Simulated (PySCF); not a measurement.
# C₃H₈O₃Si: a tour of settings

Which settings matter for C₃H₈O₃Si (`CO[SiH2]OC(C)=O`)?

The runs use PySCF 2.14.0, with density-fitted response routines of our own; the level of theory stands in each step. All values are computed, except where a source is named. Atoms are numbered from 0 throughout.

## 1. Starting geometry

15 atoms, charge 0, multiplicity 1; geometry from: GFN2-xTB.

Bonds of the start (Å): C0–O1 1.39, O1–Si2 1.61, Si2–O3 1.65, O3–C4 1.32, C4–C5 1.50, C4–O6 1.20, C0–H7 1.09, C0–H8 1.09, C0–H9 1.09, Si2–H10 1.46, Si2–H11 1.46, C5–H12 1.09, C5–H13 1.09, C5–H14 1.09.

## 2. J couplings: KT3/cc-pVDZ

Job settings and geometry (Å):

```
{"job": {"kind": "j", "xc": "KT3", "basis": "cc-pVDZ", "scf": {"max_cycle": 70}}, "charge": 0, "multiplicity": 1}
C     -3.056237     0.185411    -0.624270
O     -1.665716     0.234888    -0.564004
Si    -0.738989    -0.330380     0.627537
O      0.715248     0.092476    -0.023491
C      1.855257    -0.164219     0.597510
C      3.052763     0.308460    -0.179491
O      1.902306    -0.715753     1.664002
H     -3.409118    -0.847583    -0.596872
H     -3.500322     0.722932     0.216131
H     -3.371749     0.650613    -1.558187
H     -0.831078    -1.778819     0.774757
H     -0.955892     0.368111     1.889720
H      2.971430     1.380336    -0.343582
H      3.063634    -0.179536    -1.151312
H      3.964049     0.081053     0.364745
```

Method: KT3/cc-pVDZ indirect spin-spin coupling, non-relativistic, gas phase.

Started as:

```
> OMP_NUM_THREADS=1 python probes_run.py task.json out
```

One launch serves the whole session: the jobs run in the order shown.

The log of the run:

```text
final grid: 122152 points
cycle   1  E = -641.2081688139  dE =  1.151e+00  |g| = 1.304e+00  |ddm| = 7.525e+00
cycle   2  E = -639.9776045580  dE =  1.231e+00  |g| = 2.708e+00  |ddm| = 5.227e+00
cycle   3  E = -641.4880880884  dE = -1.510e+00  |g| = 4.937e-01  |ddm| = 3.797e+00
cycle   4  E = -641.5302045601  dE = -4.212e-02  |g| = 2.270e-01  |ddm| = 8.024e-01
cycle   5  E = -641.5388279423  dE = -8.623e-03  |g| = 8.741e-02  |ddm| = 3.354e-01
cycle   6  E = -641.5404225696  dE = -1.595e-03  |g| = 2.075e-02  |ddm| = 1.321e-01
cycle   7  E = -641.5405002243  dE = -7.765e-05  |g| = 7.390e-03  |ddm| = 3.439e-02
cycle   8  E = -641.5405126111  dE = -1.239e-05  |g| = 1.253e-03  |ddm| = 1.260e-02
cycle   9  E = -641.5405129849  dE = -3.738e-07  |g| = 2.264e-04  |ddm| = 2.598e-03
cycle  10  E = -641.5405129983  dE = -1.338e-08  |g| = 6.328e-05  |ddm| = 6.864e-04
cycle  11  E = -641.5405129992  dE = -8.954e-10  |g| = 3.173e-05  |ddm| = 1.684e-04
cycle  12  E = -641.5405129994  dE = -2.451e-10  |g| = 4.260e-06  |ddm| = 6.009e-05
converged SCF energy = -641.5405129994

Indirect spin-spin couplings (Hz)
  i      j    bonds     total        FC       PSO       DSO        SD
  0 C    1 O    1      7.179     8.453    -1.136    -0.138         -
  0 C    2 Si   2     -2.085    -2.322     0.199     0.047    -0.010
  0 C    3 O    3     -1.415    -1.497     0.034     0.048         -
  0 C    5 C    5      0.188     0.208     0.032    -0.051         -
  0 C    7 H    1    135.004   134.142     0.062     0.800         -
  0 C    8 H    1    135.022   134.160     0.062     0.800         -
  0 C    9 H    1    141.386   140.649    -0.025     0.762         -
  0 C   10 H    3     -0.137    -0.046     0.065    -0.155         -
  0 C   11 H    3     -0.137    -0.046     0.065    -0.155         -
  1 O    2 Si   1     -3.626     1.665    -5.476     0.074     0.111
  1 O    4 C    3     -1.723    -1.682    -0.086     0.045         -
  1 O    5 C    4     -0.235    -0.233    -0.024     0.022         -
  1 O    7 H    2     -2.181    -1.476    -0.794     0.088         -
  1 O    8 H    2     -2.187    -1.482    -0.794     0.088         -
  1 O    9 H    2    -10.636    -9.953    -0.740     0.057         -
  1 O   10 H    2     -4.178    -4.502     0.146     0.179         -
  1 O   11 H    2     -4.181    -4.506     0.146     0.179         -
  2 Si   3 O    1     -3.253     0.187    -4.130     0.085     0.604
  2 Si   4 C    2     -0.117    -0.222     0.077     0.010     0.018
  2 Si   5 C    3     -2.776    -2.626    -0.109     0.060    -0.101
  2 Si   6 O    3      1.638     1.349     0.141     0.008     0.140
  2 Si   7 H    3     -0.496    -0.597     0.060     0.054    -0.012
  2 Si   8 H    3     -0.477    -0.578     0.059     0.054    -0.012
  2 Si   9 H    3    -12.077   -12.007    -0.339     0.387    -0.118
  2 Si  10 H    1   -222.504  -222.763     1.219    -0.475    -0.484
  2 Si  11 H    1   -222.457  -222.718     1.219    -0.475    -0.484
  2 Si  12 H    4      0.389     0.403    -0.147     0.182    -0.049
  2 Si  13 H    4      0.393     0.407    -0.146     0.182    -0.049
  2 Si  14 H    4     -2.061    -2.092    -0.194     0.250    -0.025
  3 O    4 C    1     15.681    10.820     5.073    -0.212         -
  3 O    5 C    2    -14.544   -14.985     0.456    -0.015         -
  3 O    7 H    4      0.270     0.198    -0.086     0.158         -
  3 O    8 H    4      0.270     0.198    -0.086     0.157         -
  3 O    9 H    4      0.256     0.212    -0.074     0.118         -
  3 O   10 H    2     -2.770    -2.937     0.049     0.118         -
  3 O   11 H    2     -2.769    -2.936     0.049     0.118         -
  3 O   12 H    3      0.584     0.553     0.106    -0.075         -
  3 O   13 H    3      0.589     0.557     0.106    -0.074         -
  3 O   14 H    3     -5.885    -6.054    -0.070     0.239         -
  4 C    5 C    1     60.597    61.677    -1.384     0.304         -
  4 C    6 O    1     11.693     0.486    11.345    -0.138         -
  4 C    7 H    5     -0.174    -0.030     0.098    -0.241         -
  4 C    8 H    5     -0.174    -0.030     0.098    -0.241         -
  4 C   10 H    3     -0.107     0.081    -0.126    -0.062         -
  4 C   11 H    3     -0.107     0.081    -0.126    -0.062         -
  4 C   12 H    2     -4.616    -4.693    -0.068     0.146         -
  4 C   13 H    2     -4.602    -4.680    -0.067     0.146         -
  4 C   14 H    2     -1.985    -1.761    -0.308     0.084         -
  5 C    6 O    2     -1.537    -2.552     0.977     0.038         -
  5 C   10 H    4      0.243     0.349     0.144    -0.250         -
  5 C   11 H    4      0.242     0.348     0.144    -0.250         -
  5 C   12 H    1    133.338   131.806     0.795     0.737         -
  5 C   13 H    1    133.422   131.890     0.795     0.737         -
  5 C   14 H    1    141.662   140.292     0.662     0.708         -
  6 O   10 H    4     -0.300    -0.344     0.113    -0.069         -
  6 O   11 H    4     -0.298    -0.342     0.113    -0.069         -
  6 O   12 H    3     -1.914    -2.211     0.042     0.255         -
  6 O   13 H    3     -1.912    -2.208     0.042     0.255         -
  6 O   14 H    3      0.014    -0.423     0.424     0.013         -
  7 H    8 H    2     -9.088    -8.682     1.990    -2.396         -
  7 H    9 H    2     -9.802    -9.280     2.057    -2.578         -
  7 H   10 H    4      0.843     0.505    -0.422     0.760         -
  7 H   11 H    4     -0.225     0.266     0.418    -0.909         -
  7 H   12 H    7     -0.275     0.005     0.410    -0.690         -
  7 H   13 H    7     -0.210     0.001     0.271    -0.482         -
  7 H   14 H    7     -0.298    -0.006     0.458    -0.751         -
  8 H    9 H    2     -9.800    -9.279     2.057    -2.578         -
  8 H   10 H    4     -0.225     0.268     0.420    -0.912         -
  8 H   11 H    4      0.837     0.500    -0.421     0.758         -
  8 H   12 H    7     -0.210     0.001     0.271    -0.481         -
  8 H   13 H    7     -0.275     0.005     0.410    -0.690         -
  8 H   14 H    7     -0.298    -0.006     0.458    -0.750         -
  9 H   10 H    4     -0.747    -0.134     0.868    -1.481         -
  9 H   11 H    4     -0.748    -0.134     0.869    -1.483         -
  9 H   14 H    7     -0.245     0.009     0.459    -0.713         -
 10 H   11 H    2     23.706    25.357     0.267    -1.918         -
 10 H   12 H    5     -0.345     0.217     0.698    -1.260         -
 10 H   14 H    5     -0.342     0.006     0.595    -0.942         -
 11 H   13 H    5     -0.344     0.218     0.698    -1.261         -
 11 H   14 H    5     -0.339     0.008     0.594    -0.941         -
 12 H   13 H    2    -16.399   -16.080     2.103    -2.422         -
 12 H   14 H    2    -11.756   -11.283     2.202    -2.675         -
 13 H   14 H    2    -11.746   -11.271     2.203    -2.678         -
```

Wall time 25 s (1 thread of Intel Xeon Platinum 8488C, shared host); peak memory 0.47 GiB.

The cap on cycles was not reached: the SCF converged in 12 cycles.

The basis is not made for couplings: without tight functions at the nuclei these values are rough.

Couplings of 1 Hz or more over one to four bonds, nine at most for each number, with means over like pairs (isotopes 13C, 1H, 17O, 29Si):

```
   pair  bonds  J (Hz)  Fermi contact (Hz)  dihedral (°)
Si2–H10      1  -222.5              -222.7             –
  C0–H7      1   137.1               136.3             –
 C5–H12      1   136.1               134.7             –
  C4–C5      1    60.6                61.7             –
  O3–C4      1    15.7                10.8             –
  C4–O6      1    11.7                 0.5             –
  C0–O1      1     7.2                 8.5             –
 O1–Si2      1    -3.6                 1.7             –
 Si2–O3      1    -3.3                 0.2             –
H10–H11      2    23.7                25.4             –
  O3–C5      2   -14.5               -15.0             –
H12–H13      2   -13.3               -12.9             –
  H7–H8      2    -9.6                -9.1             –
  O1–H7      2    -5.0                -4.3             –
 O1–H10      2    -4.2                -4.5             –
 C4–H12      2    -3.7                -3.7             –
 O3–H10      2    -2.8                -2.9             –
 C0–Si2      2    -2.1                -2.3             –
 Si2–H7      3    -4.4                -4.4             –
 Si2–C5      3    -2.8                -2.6           180
  O1–C4      3    -1.7                -1.7          -180
 Si2–O6      3     1.6                 1.3             0
 O3–H12      3    -1.6                -1.6             –
  C0–O3      3    -1.4                -1.5          -180
 O6–H12      3    -1.3                -1.6             –
```

Means hide unlike values in this fixed geometry: O1–H7 from -10.6 to -2.2 Hz; Si2–H7 from -12.1 to -0.5 Hz; O3–H12 from -5.9 to 0.6 Hz. They hold only if the pairs exchange fast.

The spin-dipole term was solved for some atoms only; pairs without it lack that part.

The response was solved for the nuclei of C, H, Si alone, so couplings that need other nuclei can be missing.

Quadrupole couplings from the field gradients of the same density:

```
atom  isotope  eQq/h (MHz)     η
  O1      17O       -9.729  0.50
  O6      17O        9.282  0.06
  O3      17O       -7.688  0.05
```

## 3. TDDFT and polarisability: PBE/def2-SVPD

Same as in step 2 but for these lines:

```diff
@@ -1,2 +1,2 @@
-{"job": {"kind": "j", "xc": "KT3", "basis": "cc-pVDZ", "scf": {"max_cycle": 70}}, "charge": 0, "multiplicity": 1}
+{"job": {"kind": "uv", "xc": "PBE", "basis": "def2-SVPD", "nstates": 3, "ntriplets": 2, "tda": false, "scf": {"damp": 0.3, "guess": "atom"}}, "charge": 0, "multiplicity": 1}
 C     -3.056237     0.185411    -0.624270
```

Method: TDDFT PBE/def2-SVPD, vertical, gas phase, core orbitals frozen in the response.

The log of the run:

```text
damping 0.30 in the first 6 cycles
final grid: 122152 points
cycle   1  E = -632.9159646104  dE =  1.878e+00  |g| = 1.663e+00  |ddm| = 6.758e+00
cycle   2  E = -632.9202236632  dE = -4.259e-03  |g| = 1.693e+00  |ddm| = 5.024e+00
cycle   3  E = -632.8400279715  dE =  8.020e-02  |g| = 1.859e+00  |ddm| = 4.983e+00
cycle   4  E = -632.2275180846  dE =  6.125e-01  |g| = 2.499e+00  |ddm| = 6.328e+00
cycle   5  E = -631.9778917328  dE =  2.496e-01  |g| = 2.799e+00  |ddm| = 6.949e+00
cycle   6  E = -619.4536398418  dE =  1.252e+01  |g| = 5.704e+00  |ddm| = 1.024e+02
cycle   7  E = -560.4722970523  dE =  5.898e+01  |g| = 1.466e+01  |ddm| = 1.019e+02
cycle   8  E = -620.0476654230  dE = -5.958e+01  |g| = 6.471e+00  |ddm| = 3.722e+01
cycle   9  E = -602.7726911792  dE =  1.727e+01  |g| = 7.965e+00  |ddm| = 1.671e+01
cycle  10  E = -632.4734349651  dE = -2.970e+01  |g| = 2.187e+00  |ddm| = 1.403e+01
[... 3 cycles left out ...]
cycle  14  E = -633.4968074462  dE = -1.236e-01  |g| = 1.549e-01  |ddm| = 1.126e+00
cycle  15  E = -633.4969769073  dE = -1.695e-04  |g| = 1.696e-01  |ddm| = 3.881e-01
cycle  16  E = -633.5024776996  dE = -5.501e-03  |g| = 1.838e-02  |ddm| = 1.713e-01
cycle  17  E = -633.5025593455  dE = -8.165e-05  |g| = 4.473e-03  |ddm| = 3.950e-02
cycle  18  E = -633.5025638841  dE = -4.539e-06  |g| = 1.426e-03  |ddm| = 8.934e-03
cycle  19  E = -633.5025643399  dE = -4.558e-07  |g| = 3.525e-04  |ddm| = 2.523e-03
cycle  20  E = -633.5025643650  dE = -2.510e-08  |g| = 1.542e-04  |ddm| = 6.399e-04
cycle  21  E = -633.5025643698  dE = -4.824e-09  |g| = 7.244e-05  |ddm| = 3.428e-04
cycle  22  E = -633.5025643709  dE = -1.122e-09  |g| = 1.076e-05  |ddm| = 1.342e-04
cycle  23  E = -633.5025643710  dE = -1.796e-11  |g| = 4.128e-06  |ddm| = 1.737e-05
converged SCF energy = -633.5025643710

Static polarisability (au): isotropic 74.965, principal 60.553 71.409 92.932

Singlet excitations
state   eV       nm        f      main configurations
  1   5.5814    222.1   0.00072   H->L 1.00
  2   5.8068    213.5   0.00225   H-1->L 1.00
  3   6.0375    205.4   0.03409   H->L+1 0.98

Triplet excitations (Tamm-Dancoff, eV): 5.0667 5.7607
```

Wall time 71 s (1 thread of Intel Xeon Platinum 8488C, shared host); peak memory 0.72 GiB.

The orbitals next to the gap, with their largest atomic shares:

```
orbital     eV                       atoms
 HOMO−3  -7.80  O3 37 %, O6 29 %, Si2 10 %
 HOMO−2  -7.67    O1 52 %, C0 16 %, H9 9 %
 HOMO−1  -6.88  O1 54 %, Si2 12 %, C0 11 %
   HOMO  -6.48    O6 68 %, O3 10 %, C4 8 %
   LUMO  -1.10   C4 39 %, O6 31 %, O3 12 %
 LUMO+1  -0.51  Si2 28 %, C0 14 %, O1 11 %
 LUMO+2  -0.19    Si2 32 %, C4 9 %, C5 8 %
```

With each of the 3 states as a Gaussian band of 0.4 eV half-width at 1/e, the curve within the window shown has maxima at 206 nm (ε 1,500) L/(mol cm). Beyond the last state computed it falls off for lack of states. The curve at chosen wavelengths:

```
 nm  ε (L/mol/cm)
196           803
198          1000
200          1180
202          1325
204          1419
207          1450
209          1399
211          1300
213          1167
215          1015
217           857
219           705
221           565
224           389
226           297
228           222
230           164
232           120
234            86
236            62
238            44
241            26
243            18
245            13
247             9
249             6
```

Ground-state properties from the same run:

```
           property  computed
  dipole moment (D)      2.07
polarisability (Å³)     11.11
 HOMO–LUMO gap (eV)      5.38
      −ε(HOMO) (eV)      6.48
```

## 4. TDDFT and polarisability: X3LYP/3-21G

Same as in step 3 but for these lines:

```diff
@@ -1,2 +1,2 @@
-{"job": {"kind": "uv", "xc": "PBE", "basis": "def2-SVPD", "nstates": 3, "ntriplets": 2, "tda": false, "scf": {"damp": 0.3, "guess": "atom"}}, "charge": 0, "multiplicity": 1}
+{"job": {"kind": "uv", "xc": "X3LYP", "basis": "3-21G", "nstates": 25, "ntriplets": 2, "tda": false}, "charge": 0, "multiplicity": 1}
 C     -3.056237     0.185411    -0.624270
```

Method: TDDFT X3LYP/3-21G, vertical, gas phase, core orbitals frozen in the response.

The log of the run:

```text
coarse grid: 13104 points
cycle   1  E = -630.4345485289  dE =  9.347e-01  |g| = 1.149e+00  |ddm| = 3.685e+00
cycle   2  E = -629.9515427670  dE =  4.830e-01  |g| = 1.975e+00  |ddm| = 2.850e+00
cycle   3  E = -630.6643043224  dE = -7.128e-01  |g| = 3.300e-01  |ddm| = 2.013e+00
cycle   4  E = -630.6835064796  dE = -1.920e-02  |g| = 9.696e-02  |ddm| = 3.385e-01
cycle   5  E = -630.6849918926  dE = -1.485e-03  |g| = 3.185e-02  |ddm| = 9.823e-02
cycle   6  E = -630.6851934002  dE = -2.015e-04  |g| = 7.059e-03  |ddm| = 3.219e-02
cycle   7  E = -630.6852018219  dE = -8.422e-06  |g| = 2.287e-03  |ddm| = 6.485e-03
final grid: 122152 points
cycle   8  E = -630.7566099600  dE = -1.003e-05  |g| = 4.529e-03  |ddm| = 1.455e-02
cycle   9  E = -630.7566023445  dE =  7.616e-06  |g| = 8.057e-03  |ddm| = 1.017e-02
cycle  10  E = -630.7566138743  dE = -1.153e-05  |g| = 1.250e-03  |ddm| = 6.835e-03
cycle  11  E = -630.7566141688  dE = -2.945e-07  |g| = 2.612e-04  |ddm| = 1.079e-03
cycle  12  E = -630.7566141825  dE = -1.363e-08  |g| = 5.973e-05  |ddm| = 3.220e-04
cycle  13  E = -630.7566141831  dE = -6.952e-10  |g| = 1.965e-05  |ddm| = 8.196e-05
converged SCF energy = -630.7566141831

Static polarisability (au): isotropic 53.901, principal 42.376 51.175 68.151

Singlet excitations
state   eV       nm        f      main configurations
  1   5.8707    211.2   0.00135   H->L 0.98
  2   7.1411    173.6   0.00003   H-1->L+1 0.99
  3   7.3115    169.6   0.02609   H->L+1 0.84, H-1->L 0.09
  4   7.4197    167.1   0.01060   H-1->L 0.89
  5   7.9492    156.0   0.00000   H-2->L 0.81, H-4->L 0.17
  6   8.1490    152.1   0.00020   H-3->L+1 0.98
  7   8.1523    152.1   0.07126   H-2->L+1 0.92
  8   8.3775    148.0   0.00050   H-4->L 0.82, H-2->L 0.16
  9   8.5817    144.5   0.14302   H-3->L 0.77
 10   8.8374    140.3   0.00006   H-1->L+2 0.99
 11   8.9373    138.7   0.03836   H->L+2 0.96
 12   9.4394    131.3   0.19447   H-4->L+1 0.95
 13   9.5900    129.3   0.00710   H-2->L+2 0.95
 14   9.7817    126.8   0.00010   H-3->L+2 0.99
 15   9.8523    125.8   0.00005   H-5->L+1 0.85, H-1->L+3 0.09
 16   9.8933    125.3   0.15820   H->L+3 0.75, H-5->L 0.22
 17  10.0699    123.1   0.05216   H-5->L 0.56, H->L+3 0.20, H->L+6 0.08
 18  10.2143    121.4   0.03273   H-1->L+3 0.76, H-5->L+1 0.10
 19  10.2324    121.2   0.00248   H-6->L 0.96
 20  10.4792    118.3   0.03824   H-1->L+4 0.68, H-1->L+6 0.27
 21  10.5279    117.8   0.03453   H->L+4 0.68, H->L+6 0.10, H-5->L 0.08
 22  10.6169    116.8   0.14423   H-1->L+5 0.81, H-2->L+3 0.13
 23  10.6404    116.5   0.00227   H->L+5 0.92
 24  10.7059    115.8   0.03102   H-7->L 0.66, H-4->L+2 0.22
 25  10.8039    114.8   0.01588   H-4->L+2 0.63, H-7->L 0.18

Triplet excitations (Tamm-Dancoff, eV): 5.2852 6.1070
```

Wall time 16 s (1 thread of Intel Xeon Platinum 8488C, shared host); peak memory 0.53 GiB.

In short: HOMO -7.35 eV, LUMO 0.62 eV; lowest singlet 5.87 eV.

(Part 1 of 2 ends here.)
